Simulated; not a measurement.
# Te2WCO: the cost of one run

Computed with an electronic-structure code (DFT PBE+D3(BJ), scalar-relativistic, plane waves, PAW, unless a step's input says otherwise).

2 further runs of the same task are left out: 2 set aside as unsound or not needed.

## Step 1: The system as given

It takes space group P3m1 (No. 156, trigonal). The conventional cell has a = 3.510 Å, b = 3.510 Å, c = 20.298 Å, α = 90.00°, β = 90.00°, γ = 120.00°. W (site symmetry 3m) has 6 Te at 2.73 Å as nearest neighbours. Around Te (site symmetry 3m) lie 3 W at 2.73 Å. Around C (site symmetry 3m) lie 1 O at 1.14 Å. Around O (site symmetry 3m) lie 1 C at 1.14 Å.

Coordinates:

```
CELL_PARAMETERS angstrom
3.50984 0.00000 0.00000
-1.75492 3.03961 0.00000
0.00000 0.00000 20.29821
ATOMIC_POSITIONS crystal
W 0.00000 0.00000 0.28693
Te 0.33333 0.66667 0.37679
Te 0.33333 0.66667 0.19706
C 0.00000 0.00000 0.51685
O 0.00000 0.00000 0.57291
```


## Step 2: Plan of the scan

Atoms count from 1 in the order of the input.

CO is moved over the surface cell; relaxed at each place: the height of the adsorbate's atoms; substrate rigid; the origin of the map has the adsorbate above Te2.

First coordinate, position of C4 along the first surface vector, from above Te2: 6 values from 0.000 to 0.833, periodic. Second coordinate, position of C4 along the second surface vector, from above Te2: 6 values from 0.000 to 0.833, periodic.

Relaxed at each point: the height of the adsorbate's atoms; substrate rigid. Points are written as (first, second).

The two vectors of the plane (Å): (3.510, 0.000, 0.000); (-1.755, 3.040, 0.000).

## Step 3: Point (0/6, 0/6) of the map's two axes

Contents of input.yaml:

```yaml
crystal:
  lattice:
    - [3.5098387768, 0.0, 0.0]
    - [-1.7549193884, 3.0396095439, 0.0]
    - [0.0, 0.0, 20.2982058176]
  atoms:
    - { symbol: W, position: [0.0, 0.0, 0.2869269807] }
    - { symbol: Te, position: [0.3333333333, 0.6666666667, 0.3767922094] }
    - { symbol: Te, position: [0.3333333333, 0.6666666667, 0.197061752] }
    - { symbol: C, position: [0.3333333333, 0.6666666667, 0.485176173] }
    - { symbol: O, position: [0.3333333333, 0.6666666667, 0.5418314267] }
basis:
  ecutwfc: 420
kpoints:
  mp_grid: { grid: [9, 9, 1] }
hamiltonian:
  xc: pbe
  pseudopotentials: { kind: paw, paw: { folder: soft_1 } }
  dispersion: d3bj
scf:
  occupations: { method: gaussian, width: 0.05 }
output:
  forces: true
  eigenvalues: true
relax:
  adjacent_minimum: "off"
  f_tol: 0.025
  max_steps: 16
  constraints: [{ sites: [0, 1, 2] }, { sites: [3, 4], fix: xy }]
efield:
  axis: 3
  dipole_correction: true
  ramp_width: 0.04
```

On the command line:

```bash
dft run input.yaml --threads 1 --pin off --max-ram 3072MiB --backend cpu --events-out ev --progress --plain --runs-dir out
```

Q: Estimate wall time and peak memory on 1 thread of Arm Neoverse V2, shared host.

About 1.8 min, with a peak of 0.43 GiB.
